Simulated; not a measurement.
# CaMg2Ge2: a trial structure relaxed, part 3 of 3

Aim: relax CaMg2Ge2 from this start, Nb2CS2 type (P-3m1, No. 164), and see where it ends.

DFT PBE, scalar-relativistic, plane waves, PAW.

## 4. The relaxation

The input, input.yaml:

```yaml
crystal:
  lattice:
    - [3.8984680855, 0.0, 0.0]
    - [-1.9492340427, 3.3761723979, 0.0]
    - [0.0, 0.0, 10.2603688281]
  atoms:
    - { symbol: Ca, position: [0.0, 0.0, 0.0] }
    - { symbol: Mg, position: [0.3333333333, 0.6666666667, 0.2630677042] }
    - { symbol: Mg, position: [0.6666666667, 0.3333333333, 0.7369322958] }
    - { symbol: Ge, position: [0.3333333333, 0.6666666667, 0.5576505941] }
    - { symbol: Ge, position: [0.6666666667, 0.3333333333, 0.4423494059] }
basis:
  ecutwfc: 420
kpoints:
  mp_grid: { grid: [12, 12, 4] }
hamiltonian:
  xc: pbe
scf:
  occupations: { method: gaussian, width: 0.1 }
output:
  forces: true
  stress: true
  eigenvalues: true
relax:
  adjacent_minimum: "off"
  f_tol: 0.01
  max_steps: 80
  cell: { stress_tol: 0.05 }
```

The run is started by

```console
$ dft run input.yaml --threads 1 --pin off --max-ram 2560MiB --backend cpu --events-out ev --progress --plain --runs-dir out
```

Output:

```text
Warning: RAYON_NUM_THREADS=1 ignored (pool sized by the plan → 1); use --threads N
Engine: dft, aarch64-unknown-linux-gnu
Pseudopotentials: kind: paw
Pseudopotential: Ca, paw, valence charge 10, recommended cutoff 420 eV (normal), Ca.paw
Pseudopotential: Mg, paw, valence charge 10, recommended cutoff 420 eV (normal), Mg.paw
Pseudopotential: Ge, paw, valence charge 14, recommended cutoff 420 eV (normal), Ge.paw
Functional definition: PBE
  parameter kappa = 0.804
  parameter beta = 0.06672455060314922
  exchange = pbe_x(kappa = kappa, mu = beta*pi^2/3)
  correlation = pbe_c(beta = beta)
Crystal: 5 atoms, lattice volume = 135.046 Å³
Basis set: ecut = 420 eV, 2675 PW (Γ), exchange–correlation on 54×54×144 points (8 copies of the dense FFT grid, shifted against one another)
Bands: 35, of which v1, the nominal top of the filled ones, is band 29 counted from 1 (28 counted from 0)
Symmetry: 12 space group operations
Space group: P-3m1 (ITA 164), of the structure as read, at distance tolerance 5.1e-5 Å
k-points: 69 of 576
Non-local potential: Ca, projectors of the file, l = 0: 3, l = 1: 2, l = 2: 2
Non-local potential: Mg, projectors of the file, l = 0: 3, l = 1: 2, l = 2: 1
Non-local potential: Ge, projectors of the file, l = 0: 2, l = 1: 2, l = 2: 3, l = 3: 1
PAW form: soft (Blöchl's): semilocal exchange-correlation on the pseudo side does not see the compensation charge
PAW one-centre angular grid: Ca, 110 points (default); XC on 64 Gauss nodes
PAW one-centre angular grid: Mg, 110 points (default); XC on 64 Gauss nodes
PAW one-centre angular grid: Ge, 590 points (default); XC on 64 Gauss nodes
Initial density: superposition of atomic densities (neutral atoms: chi_scale 0, normalization atom), corrected by the library's trained network
Initial wavefunctions: pseudopotential atomic-orbital guess
Functional: x = pbe(κ = 0.804, μ = 0.2195149727645171), c = pbe(β = 0.06672455060314922)
SCF iter   1: F=—  HF=-14254.457781 eV  |F-HF|=—  |Δ(HF+E_count)|=         —  Δρ=2.89e-3  dr2=1.72e-1  ethr=1.77e-3  ⟨swp⟩=8.5  Hψ=12005  notcnv=0
preconditioner: auto → Kerker (q_TF=auto, 2.370 Å⁻¹)  [metal: Δε(μ)=0.016 eV  Ē_g=5.938 eV  σ=0.100 eV  W_gap=0.09  n_scr=36 (ndim 8)  ℏωp=12.0 eV  f_vac=0.000  D(μ)=2.65/eV (n_scr^D=12)]
SCF iter   2: F=—  HF=-14254.449528 eV  |F-HF|=—  |Δ(HF+E_count)|=   8.25e-3  Δρ=1.85e-3  dr2=7.06e-2  ethr=2.96e-4  ⟨swp⟩=1.0  Hψ=2967  notcnv=0
SCF iter   3: F=—  HF=-14254.442570 eV  |F-HF|=—  |Δ(HF+E_count)|=   6.96e-3  Δρ=8.23e-4  dr2=1.02e-2  ethr=1.22e-4  ⟨swp⟩=1.7  Hψ=2395  notcnv=0
SCF iter   4: F=—  HF=-14254.441339 eV  |F-HF|=—  |Δ(HF+E_count)|=   1.23e-3  Δρ=3.33e-4  dr2=6.86e-4  ethr=1.76e-5  ⟨swp⟩=2.9  Hψ=3727  notcnv=0
SCF iter   5: F=—  HF=-14254.441204 eV  |F-HF|=—  |Δ(HF+E_count)|=   1.35e-4  Δρ=1.90e-4  dr2=1.24e-4  ethr=1.18e-6  ⟨swp⟩=2.0  Hψ=3644  notcnv=0
SCF iter   6: F=—  HF=-14254.441187 eV  |F-HF|=—  |Δ(HF+E_count)|=   1.67e-5  Δρ=7.45e-5  dr2=2.30e-5  ethr=2.14e-7  ⟨swp⟩=2.7  Hψ=3559  notcnv=0
SCF iter   7: F=—  HF=-14254.441155 eV  |F-HF|=—  |Δ(HF+E_count)|=   3.24e-5  Δρ=2.36e-5  dr2=1.90e-6  ethr=3.96e-8  ⟨swp⟩=2.0  Hψ=2894  notcnv=0  defer=63
SCF iter   8: F=-14254.441155 eV  HF=-14254.441155 eV  |F-HF|=1.95e-9  |Δ(HF+E_count)|=   4.01e-7  Δρ=6.28e-6  dr2=8.74e-8  ethr=1.72e-10  ⟨swp⟩=9.0  Hψ=11808  notcnv=0
SCF 1 converged in 8 iterations: F = -14254.441155 eV  dr2 = 8.74e-8
relax step   1: F+E_penalty+E_count = -14254.44115492 eV  Δ(F+E_penalty+E_count) = +0.000e0 eV  max|allowed force component| = 4.813e-2 eV/Å  Δτ_max = 0.0000 Å  P = +0.133 GPa  Ω = 135.046 Å³  (8 SCF iters, dr2 threshold 1.00e-7 eV, accepted)
Crystal: 5 atoms, lattice volume = 135.674 Å³
Basis set: ecut = 420 eV, 2735 PW (Γ), exchange–correlation on 54×54×144 points (8 copies of the dense FFT grid, shifted against one another)
Initial density: handed on by an earlier stage of this run
Initial wavefunctions: those handed on with the density
iter 1 solved again at ethr=9.69e-6 eV; its pass at ethr=3.10e-3 eV (dr2=5.62e-3 eV) is discarded
SCF iter   1: F=—  HF=-14254.442988 eV  |F-HF|=—  |Δ(HF+E_count)|=         —  Δρ=5.97e-4  dr2=5.52e-3  ethr=9.69e-6  ⟨swp⟩=2.2  Hψ=10291  notcnv=0
preconditioner: auto → Kerker (q_TF=auto, 2.368 Å⁻¹)  [metal: Δε(μ)=0.005 eV  Ē_g=5.849 eV  σ=0.100 eV  W_gap=0.03  n_scr=36 (ndim 8)  ℏωp=11.9 eV  f_vac=0.000  D(μ)=2.64/eV (n_scr^D=12)]
SCF iter   2: F=—  HF=-14254.442644 eV  |F-HF|=—  |Δ(HF+E_count)|=   3.44e-4  Δρ=3.66e-4  dr2=2.61e-3  ethr=9.51e-6  ⟨swp⟩=1.0  Hψ=2415  notcnv=0
SCF iter   3: F=—  HF=-14254.442353 eV  |F-HF|=—  |Δ(HF+E_count)|=   2.91e-4  Δρ=8.66e-5  dr2=7.79e-5  ethr=4.51e-6  ⟨swp⟩=1.9  Hψ=2486  notcnv=0
SCF iter   4: F=—  HF=-14254.442306 eV  |F-HF|=—  |Δ(HF+E_count)|=   4.68e-5  Δρ=5.23e-5  dr2=1.01e-5  ethr=1.34e-7  ⟨swp⟩=2.0  Hψ=3685  notcnv=0
SCF iter   5: F=—  HF=-14254.442304 eV  |F-HF|=—  |Δ(HF+E_count)|=   2.56e-6  Δρ=2.95e-5  dr2=2.98e-6  ethr=1.74e-8  ⟨swp⟩=2.0  Hψ=3745  notcnv=0
SCF iter   6: F=—  HF=-14254.442303 eV  |F-HF|=—  |Δ(HF+E_count)|=   1.09e-6  Δρ=1.04e-5  dr2=4.14e-7  ethr=5.14e-9  ⟨swp⟩=2.0  Hψ=3753  notcnv=0
SCF iter   7: F=-14254.442303 eV  HF=-14254.442303 eV  |F-HF|=1.08e-8  |Δ(HF+E_count)|=   7.04e-8  Δρ=3.08e-6  dr2=2.41e-8  ethr=2.50e-10  ⟨swp⟩=5.5  Hψ=9373  notcnv=0
SCF 2 converged in 7 iterations: F = -14254.442303 eV  dr2 = 2.41e-8
relax step   2: F+E_penalty+E_count = -14254.44230251 eV  Δ(F+E_penalty+E_count) = -1.148e-3 eV  max|allowed force component| = 3.972e-2 eV/Å  Δτ_max = 0.0105 Å  P = +0.022 GPa  Ω = 135.674 Å³  energy of the carried Pulay correction = -4.427e-5 eV  (7 SCF iters, dr2 threshold 1.45e-7 eV, accepted)
Crystal: 5 atoms, lattice volume = 135.999 Å³
iter 1 solved again at ethr=5.81e-6 eV; its pass at ethr=3.10e-3 eV (dr2=3.37e-3 eV) is discarded
SCF iter   1: F=—  HF=-14254.442990 eV  |F-HF|=—  |Δ(HF+E_count)|=         —  Δρ=5.09e-4  dr2=3.36e-3  ethr=5.81e-6  ⟨swp⟩=2.1  Hψ=10350  notcnv=0
preconditioner: auto → Kerker (q_TF=auto, 2.367 Å⁻¹)  [metal: Δε(μ)=0.006 eV  Ē_g=5.827 eV  σ=0.100 eV  W_gap=0.03  n_scr=36 (ndim 8)  ℏωp=11.9 eV  f_vac=0.000  D(μ)=2.63/eV (n_scr^D=12)]
SCF iter   2: F=—  HF=-14254.442808 eV  |F-HF|=—  |Δ(HF+E_count)|=   1.83e-4  Δρ=3.22e-4  dr2=1.78e-3  ethr=5.80e-6  ⟨swp⟩=1.0  Hψ=2415  notcnv=0
SCF iter   3: F=—  HF=-14254.442600 eV  |F-HF|=—  |Δ(HF+E_count)|=   2.08e-4  Δρ=9.00e-5  dr2=6.15e-5  ethr=3.07e-6  ⟨swp⟩=1.9  Hψ=2493  notcnv=0
SCF iter   4: F=—  HF=-14254.442542 eV  |F-HF|=—  |Δ(HF+E_count)|=   5.75e-5  Δρ=4.35e-5  dr2=6.05e-6  ethr=1.06e-7  ⟨swp⟩=2.0  Hψ=3790  notcnv=0
SCF iter   5: F=—  HF=-14254.442542 eV  |F-HF|=—  |Δ(HF+E_count)|=   5.70e-7  Δρ=2.84e-5  dr2=1.59e-6  ethr=1.04e-8  ⟨swp⟩=2.0  Hψ=3790  notcnv=0
SCF iter   6: F=—  HF=-14254.442540 eV  |F-HF|=—  |Δ(HF+E_count)|=   1.18e-6  Δρ=9.46e-6  dr2=1.95e-7  ethr=2.74e-9  ⟨swp⟩=2.0  Hψ=3794  notcnv=0
SCF iter   7: F=-14254.442540 eV  HF=-14254.442540 eV  |F-HF|=4.60e-10  |Δ(HF+E_count)|=   1.42e-8  Δρ=2.14e-6  dr2=7.84e-9  ethr=1.70e-10  ⟨swp⟩=5.3  Hψ=9197  notcnv=0
SCF 3 converged in 7 iterations: F = -14254.442540 eV  dr2 = 7.84e-9
relax step   3: F+E_penalty+E_count = -14254.44254044 eV  Δ(F+E_penalty+E_count) = -2.379e-4 eV  max|allowed force component| = 3.186e-2 eV/Å  Δτ_max = 0.0076 Å  P = -0.105 GPa  Ω = 135.999 Å³  energy of the carried Pulay correction = -6.714e-5 eV  (7 SCF iters, dr2 threshold 9.86e-8 eV, accepted)
Crystal: 5 atoms, lattice volume = 135.788 Å³
Basis set: ecut = 420 eV, 2723 PW (Γ), exchange–correlation on 54×54×144 points (8 copies of the dense FFT grid, shifted against one another)
iter 1 solved again at ethr=6.58e-7 eV; its pass at ethr=3.10e-3 eV (dr2=3.82e-4 eV) is discarded
SCF iter   1: F=—  HF=-14254.442855 eV  |F-HF|=—  |Δ(HF+E_count)|=         —  Δρ=1.44e-4  dr2=3.77e-4  ethr=6.58e-7  ⟨swp⟩=2.2  Hψ=10413  notcnv=0
preconditioner: auto → Kerker (q_TF=auto, 2.368 Å⁻¹)  [metal: Δε(μ)=0.004 eV  Ē_g=5.816 eV  σ=0.100 eV  W_gap=0.02  n_scr=36 (ndim 8)  ℏωp=11.9 eV  f_vac=0.000  D(μ)=2.62/eV (n_scr^D=12)]
SCF iter   2: F=—  HF=-14254.442835 eV  |F-HF|=—  |Δ(HF+E_count)|=   2.06e-5  Δρ=9.65e-5  dr2=2.00e-4  ethr=6.50e-7  ⟨swp⟩=1.0  Hψ=2415  notcnv=0
SCF iter   3: F=—  HF=-14254.442810 eV  |F-HF|=—  |Δ(HF+E_count)|=   2.54e-5  Δρ=3.91e-5  dr2=9.33e-6  ethr=3.44e-7  ⟨swp⟩=1.9  Hψ=2501  notcnv=0
SCF iter   4: F=—  HF=-14254.442758 eV  |F-HF|=—  |Δ(HF+E_count)|=   5.18e-5  Δρ=2.17e-5  dr2=1.51e-6  ethr=1.61e-8  ⟨swp⟩=2.0  Hψ=3782  notcnv=0
SCF iter   5: F=—  HF=-14254.442757 eV  |F-HF|=—  |Δ(HF+E_count)|=   3.67e-7  Δρ=8.45e-6  dr2=2.53e-7  ethr=2.60e-9  ⟨swp⟩=2.0  Hψ=3781  notcnv=0
SCF iter   6: F=-14254.442757 eV  HF=-14254.442757 eV  |F-HF|=3.62e-10  |Δ(HF+E_count)|=   2.40e-9  Δρ=2.50e-6  dr2=1.36e-8  ethr=1.71e-10  ⟨swp⟩=5.0  Hψ=8924  notcnv=0
SCF 4 converged in 6 iterations: F = -14254.442757 eV  dr2 = 1.36e-8
relax step   4: F+E_penalty+E_count = -14254.44275737 eV  Δ(F+E_penalty+E_count) = -2.169e-4 eV  max|allowed force component| = 4.069e-3 eV/Å  Δτ_max = 0.0014 Å  P = -0.027 GPa  Ω = 135.788 Å³  energy of the carried Pulay correction = -5.229e-5 eV  (6 SCF iters, dr2 threshold 9.89e-8 eV, accepted)
Crystal: 5 atoms, lattice volume = 135.679 Å³
iter 1 solved again at ethr=2.05e-7 eV; its pass at ethr=3.10e-3 eV (dr2=1.19e-4 eV) is discarded
SCF iter   1: F=—  HF=-14254.442874 eV  |F-HF|=—  |Δ(HF+E_count)|=         —  Δρ=9.24e-5  dr2=1.17e-4  ethr=2.05e-7  ⟨swp⟩=2.0  Hψ=11285  notcnv=0
preconditioner: auto → Kerker (q_TF=auto, 2.368 Å⁻¹)  [metal: Δε(μ)=0.014 eV  Ē_g=5.818 eV  σ=0.100 eV  W_gap=0.08  n_scr=36 (ndim 8)  ℏωp=11.9 eV  f_vac=0.000  D(μ)=2.60/eV (n_scr^D=12)]
SCF iter   2: F=—  HF=-14254.442868 eV  |F-HF|=—  |Δ(HF+E_count)|=   5.61e-6  Δρ=5.59e-5  dr2=5.45e-5  ethr=2.02e-7  ⟨swp⟩=1.0  Hψ=2415  notcnv=0
SCF iter   3: F=—  HF=-14254.442811 eV  |F-HF|=—  |Δ(HF+E_count)|=   5.74e-5  Δρ=3.27e-5  dr2=4.41e-6  ethr=9.39e-8  ⟨swp⟩=1.6  Hψ=2464  notcnv=0
SCF iter   4: F=—  HF=-14254.442809 eV  |F-HF|=—  |Δ(HF+E_count)|=   1.33e-6  Δρ=1.23e-5  dr2=1.02e-6  ethr=7.60e-9  ⟨swp⟩=2.0  Hψ=3598  notcnv=0
SCF iter   5: F=—  HF=-14254.442809 eV  |F-HF|=—  |Δ(HF+E_count)|=   1.91e-7  Δρ=5.55e-6  dr2=1.03e-7  ethr=1.76e-9  ⟨swp⟩=2.0  Hψ=2871  notcnv=0
SCF iter   6: F=—  HF=-14254.442809 eV  |F-HF|=—  |Δ(HF+E_count)|=   1.35e-8  Δρ=1.78e-6  dr2=1.10e-8  ethr=1.78e-10  ⟨swp⟩=2.4  Hψ=3340  notcnv=0
SCF iter   7: F=-14254.442809 eV  HF=-14254.442809 eV  |F-HF|=2.00e-11  |Δ(HF+E_count)|=  3.98e-10  Δρ=4.64e-7  dr2=4.37e-10  ethr=1.72e-11  ⟨swp⟩=4.1  Hψ=8175  notcnv=0
SCF 5 converged in 7 iterations: F = -14254.442809 eV  dr2 = 4.37e-10
relax step   5: F+E_penalty+E_count = -14254.44280919 eV  Δ(F+E_penalty+E_count) = -5.182e-5 eV  max|allowed force component| = 2.857e-3 eV/Å  Δτ_max = 0.0011 Å  P = +0.000 GPa  Ω = 135.679 Å³  energy of the carried Pulay correction = -4.462e-5 eV  (7 SCF iters, dr2 threshold 9.97e-9 eV, accepted)
Initial wavefunctions: pseudopotential atomic-orbital guess (no wavefunctions were taken with the density)
iter 1 solved again at ethr=2.65e-6 eV; its pass at ethr=3.10e-3 eV (dr2=1.54e-3 eV) is discarded
SCF iter   1: F=—  HF=-14254.441440 eV  |F-HF|=—  |Δ(HF+E_count)|=         —  Δρ=3.23e-4  dr2=3.07e-6  ethr=2.65e-6  ⟨swp⟩=2.0  Hψ=16551  notcnv=0
eigensolver tolerance schedule: the retry pair's looser diagonalisation over-reported the residual by 498.50 of it (diagonalisation noise at 0.74 of the residual, at the tolerance the schedule requests for it); recorded, not acted on — ethr = c·dr2/N_el stays at c = 1.0e-1
preconditioner: auto → Kerker (q_TF=auto, 2.368 Å⁻¹)  [metal: Δε(μ)=0.016 eV  Ē_g=5.821 eV  σ=0.100 eV  W_gap=0.09  n_scr=36 (ndim 8)  ℏωp=11.9 eV  f_vac=0.000  D(μ)=2.60/eV (n_scr^D=12)]
SCF iter   2: F=—  HF=-14254.442477 eV  |F-HF|=—  |Δ(HF+E_count)|=   1.04e-3  Δρ=1.63e-4  dr2=7.49e-7  ethr=5.30e-9  ⟨swp⟩=2.1  Hψ=4409  notcnv=0
SCF iter   3: F=—  HF=-14254.442849 eV  |F-HF|=—  |Δ(HF+E_count)|=   3.72e-4  Δρ=5.28e-6  dr2=3.80e-9  ethr=1.29e-9  ⟨swp⟩=2.0  Hψ=2798  notcnv=0
SCF iter   4: F=—  HF=-14254.442849 eV  |F-HF|=—  |Δ(HF+E_count)|=   3.56e-7  Δρ=7.75e-7  dr2=1.25e-9  ethr=6.56e-12  ⟨swp⟩=2.0  Hψ=4413  notcnv=0
SCF iter   5: F=—  HF=-14254.442849 eV  |F-HF|=—  |Δ(HF+E_count)|=   1.03e-9  Δρ=3.65e-7  dr2=4.01e-10  ethr=2.15e-12  ⟨swp⟩=2.0  Hψ=3612  notcnv=0
SCF iter   6: F=—  HF=-14254.442849 eV  |F-HF|=—  |Δ(HF+E_count)|=  3.64e-12  Δρ=1.89e-7  dr2=1.18e-10  ethr=1.00e-12  ⟨swp⟩=2.0  Hψ=3643  notcnv=0
SCF iter   7: F=-14254.442849 eV  HF=-14254.442849 eV  |F-HF|=1.82e-12  |Δ(HF+E_count)|=    0.00e0  Δρ=3.16e-8  dr2=1.18e-12  ethr=1.00e-12  ⟨swp⟩=4.2  Hψ=8148  notcnv=0
SCF 6 converged in 7 iterations: F = -14254.442849 eV  dr2 = 1.18e-12
relax step   6: F+E_penalty+E_count = -14254.44284933 eV  Δ(F+E_penalty+E_count) = -4.013e-5 eV  max|allowed force component| = 2.857e-3 eV/Å  Δτ_max = 0.0000 Å  P = -0.000 GPa  Ω = 135.679 Å³  stress off target by 1.11e-2 GPa  SCF on the basis re-selected at this cell (its energy is not comparable with the rows above)  (7 SCF iters)
basis re-selected at this cell: Δ(F+E_penalty+E_count) = -4.013e-5 eV, ΔP = -0.000 GPa vs the last step (what re-selecting the basis moved, of the pressure what is left beyond the Pulay correction that the steps carried, after the strain that the cell walked since its last selection, with what the two solves' SCF thresholds leave and, on support functions, any second-order correction that the steps lacked; it is no measure of the basis error at this ecutwfc). This SCF's stress stands 1.11e-2 GPa from its target on what of the cell is left free (relax.cell.stress_tol is 5.00e-2 GPa) and its largest allowed force component is 2.86e-3 eV/Å (relax.f_tol is 1.00e-2 eV/Å): within both
SCF converged after 7 iterations
Free energy (F): -14254.442849 eV
Harris-Foulkes:  -14254.442849 eV  (|F-HF|=1.82e-12)
Internal energy: -14254.429859 eV  (E = F + TS)
E sigma→0 (E₀):  -14254.436354 eV
Entropy (-TS):   -0.012991 eV (-2.598 meV/atom)
Fermi energy:    6.182805 eV
--- Per-component energies (eV) ---
  E_band       = -1225.730790
  E_kinetic    = 647.331398
  E_local      = -11129.341673  (includes V_loc(G=0)·N_el)
  E_nonlocal   = 1090.220031
  E_hartree    = 4640.982551
  E_xc         = -343.697033
  E_vxc        = -371.640352  (∫ρ·V_xc dr)
  E_paw        = -5481.447072  (= ΣΔE_a)
  E_vpaw       = -744.265922  (= ΣTr[D̂ρ^β])
  E_aug_tail   = 0.000596  (compensation charges beyond the density's cutoff)
  E_ewald      = -3678.478657
  E_smearing   = -0.012991  (= −TS)
  E_closure    = 0.000000  (closes the sum)
  Σ components = -14254.442849   (vs F -14254.442849, Δ=0.00e0)
--- Forces (eV/Å), atoms counted from 1 ---
  atom   1  Ca     0.00000000    -0.00000000     0.00000000
  atom   2  Mg    -0.00000000    -0.00000000    -0.00285684
  atom   3  Mg     0.00000000     0.00000000     0.00285684
  atom   4  Ge    -0.00000000    -0.00000000     0.00231858
  atom   5  Ge     0.00000000     0.00000000    -0.00231858
  max |Σ_I F_I| component: 2.78e-17 eV/Å
--- Stress (GPa, compression-positive) ---
        0.005556      -0.000000      -0.000000
       -0.000000       0.005556      -0.000000
       -0.000000      -0.000000      -0.011123
  P = ⅓ Tr σ = -0.0000 GPa (-0.000 kbar)
--- Band table (eV; the first three rows and the last of 69) ---
  k-point 0: bands = ["-70.0013", "-70.0013", "-36.7672", "-36.7672", "-36.7672", "-36.7672", "-36.7347", "-36.7346", "-35.6711", "-18.3344", "-18.3344", "-18.2653", "-18.2653", "-18.2402", "-18.1650", "-18.1358", "-18.1358", "-18.0858", "-18.0858", "-16.6691", "-16.6109", "-16.6109", "-5.5302", "-0.5273", "1.8858", "4.5093", "4.9198", "6.0056", "6.0056", "7.0961", "8.1978", "8.7085", "8.7085", "9.3962", "9.3962"]
  k-point 1: bands = ["-70.0013", "-70.0013", "-36.7672", "-36.7672", "-36.7672", "-36.7672", "-36.7347", "-36.7346", "-35.6711", "-18.3344", "-18.3344", "-18.2653", "-18.2653", "-18.2402", "-18.1650", "-18.1358", "-18.1358", "-18.0858", "-18.0858", "-16.6691", "-16.6109", "-16.6109", "-5.5298", "-0.5532", "2.1202", "3.6362", "5.8186", "6.0059", "6.0059", "7.1191", "7.9639", "8.7030", "8.7030", "9.3584", "9.3584"]
  k-point 2: bands = ["-70.0013", "-70.0013", "-36.7672", "-36.7672", "-36.7672", "-36.7672", "-36.7346", "-36.7346", "-35.6711", "-18.3344", "-18.3344", "-18.2653", "-18.2653", "-18.2402", "-18.1650", "-18.1358", "-18.1358", "-18.0858", "-18.0858", "-16.6691", "-16.6109", "-16.6109", "-5.5295", "-0.5778", "2.7460", "2.7492", "6.0062", "6.0062", "6.4437", "7.2854", "7.4762", "8.6975", "8.6975", "9.3310", "9.3310"]
  k-point 68: bands = ["-70.0012", "-70.0012", "-36.7686", "-36.7686", "-36.7685", "-36.7685", "-36.7344", "-36.7344", "-35.6612", "-18.3299", "-18.2565", "-18.2565", "-18.2213", "-18.2045", "-18.2045", "-18.1814", "-18.1497", "-18.1497", "-18.0830", "-16.6832", "-16.6832", "-16.6522", "-2.3022", "-2.3022", "2.0582", "3.3706", "3.3706", "5.5868", "5.9012", "5.9012", "6.7527", "6.7527", "7.6872", "8.5142", "9.3392"]
--- Relaxed structure (5 steps of the walk, 5 accepted, 1 SCFs on fresh bases) ---
  F+E_penalty+E_count = -14254.44284933 eV   max|allowed force component| = 2.857e-3 eV/Å   (the final SCF, on the basis selected at the relaxed cell)
  cell:  # Å, volume = 135.6786 Å³
    - [3.916492894375395, -2.9001084927652143e-11, 1.0242310291666007e-20]
    - [-1.958246447162582, 3.391782340284837, -9.014555845947506e-32]
    - [2.6956711954486797e-20, 1.5563464902847715e-20, 10.21377047613919]
  atoms:
    - { symbol: Ca, position: [3.0165387010320995e-35, -3.892117453381828e-36, 2.219047482956009e-20] }
    - { symbol: Mg, position: [0.3333333333333334, 0.6666666666666667, 0.2643920468112192] }
    - { symbol: Mg, position: [0.6666666666666667, 0.3333333333333334, 0.735607953188781] }
    - { symbol: Ge, position: [0.3333333333333334, 0.6666666666666667, 0.5582337354343544] }
    - { symbol: Ge, position: [0.6666666666666667, 0.3333333333333334, 0.44176626456564594] }
```

It took 1.7 min on 1 thread of Arm Neoverse V1, shared host; peak memory 0.54 GiB.

Step by step:

```csv
step,E - E(step 1) (eV/cell),largest force component (eV/Å),pressure (GPa),volume (Å³)
1,0.0000,0.0481,0.13,135.05
2,-0.0011,0.0397,0.02,135.67
3,-0.0014,0.0319,-0.10,136.00
4,-0.0016,0.0041,-0.03,135.79
5,-0.0017,0.0029,0.00,135.68
6,-0.0017,0.0029,0.00,135.68
```

Step 1 is the start. Step 6 repeats the geometry before it on a plane-wave basis chosen anew for that cell, so its energy need not be comparable with the rows above.

|  | before | after | change |
| --- | --- | --- | --- |
| a (Å) | 3.898 | 3.916 | +0.5 % |
| b (Å) | 3.898 | 3.916 | +0.5 % |
| c (Å) | 10.260 | 10.214 | -0.5 % |
| volume (Å³/atom) | 27.01 | 27.14 | +0.5 % |
| shortest distance (Å) | 2.543 | 2.555 | +0.5 % |
| space group (0.01 Å) | P-3m1 | P-3m1 | same |

Forces and stress were held to the start's 12 operations: a distortion of lower symmetry was not tested.

## 5. Results

This closing draws on all 3 parts. Changes of volume or cell count from the first structure of part 1.

Formation energies count from the elements, computed with the same settings in runs not shown here.

```
                          quantity                                                                        value
                              cell  a = 3.916 Å, b = 3.916 Å, c = 10.214 Å, α = 90.00°, β = 90.00°, γ = 120.00°
                       space group                                                              P-3m1 (No. 164)
                            volume                                                                27.14 Å³/atom
                   gap on the mesh                                                                 none (metal)
formation energy from the elements                                                               -0.002 eV/atom
```

What this shows: The space group stayed P-3m1, and from the first guess the volume went from 20.19 to 27.14 Å³/atom. Its formation energy is near zero.
